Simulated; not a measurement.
A first try at a single point in a Gaussian basis of CH4BClFN, SMILES CNB(F)Cl, using the program's Python interface.

Script `energy_ch4bclfn.py`:
```python
from dataclasses import dataclass
import sys

import dft as az


@dataclass
class Options:
    basis_set: str = "def2-SVP"
    functional: str = "CAM-B3LYP"
    mesh: tuple[int, ...] = (2, 2, 2)


cfg = Options()

GEOMETRY = """
C    -1.01850   -0.46350   -0.04530
N     0.20420   -0.38410    0.65760
B     1.25320    0.27040   -0.22400
F     2.54180   -0.47180   -0.56620
Cl    1.18030    2.04950   -0.67980
H    -1.42770    0.62380   -0.29450
H    -0.94700   -1.00970   -0.98960
H    -1.78980   -0.89590    0.57550
H     0.09190    0.23490    1.54920
"""

geometry = az.Crystal.molecule()
for line in GEOMETRY.strip().splitlines():
    symbol, *xyz = line.split()
    geometry = geometry.atom(symbol, [float(v) for v in xyz])

base = (
    geometry.calculation()
    .basis(gaussian=cfg.basis_set)
    .functional(cfg.functional)
    .kpoints(*cfg.mesh)
)
try:
    r = base.run().report
except az.DftError as error:
    sys.exit(f"{type(error).__name__}: {error}")

for key in ("converged", "free_energy_ev", "reference_energy_ev", "n_frozen", "n_occupied", "n_virtual"):
    print(f"{key:22s} {r[key]}")

field = r["mean_field"]
print("<S^2> =", round(abs(field["state"]["spin_squared"]), 4), " relativity:", field["relativity"])
print("passes:", field["passes"])
if "symmetry" in field:
    print("occupied orbitals by irrep:", field["symmetry"]["occupied"])
```

```console
$ python energy_ch4bclfn.py
RefusalError: invalid value for `basis.gaussian`: such a run doesn't read kpoints; remove what it names
```

What is wrong, and how is it mended?

The fault: a molecule in a Gaussian basis takes no k-points. The change:

```diff
--- before
+++ after
@@ -10,3 +10,2 @@
     functional: str = "CAM-B3LYP"
-    mesh: tuple[int, ...] = (2, 2, 2)
 
@@ -36,3 +35,2 @@
     .functional(cfg.functional)
-    .kpoints(*cfg.mesh)
 )
```

With that change:

`python energy_ch4bclfn.py` gives:
```text
converged              True
free_energy_ev         -18499.507193943246
reference_energy_ev    -18499.507193943246
n_frozen               0
n_occupied             [24, 24]
n_virtual              [70, 70]
<S^2> = 0.0  relativity: none
passes: {'evaluations': 15, 'products': 13}
occupied orbitals by irrep: [{'A': 24}, {'A': 24}]
```

Notes:
- Total energies depend on the basis set; only differences at equal settings carry meaning.
- The geometry is a force-field or estimated start, not a minimum of this method, and the basis set is short of its limit.
- Finished in 2.9 s on 1 thread of Arm Neoverse V2 (shared host), peak memory 0.26 GiB.

(Lines on the test bed's own set-up are left out of the output.)
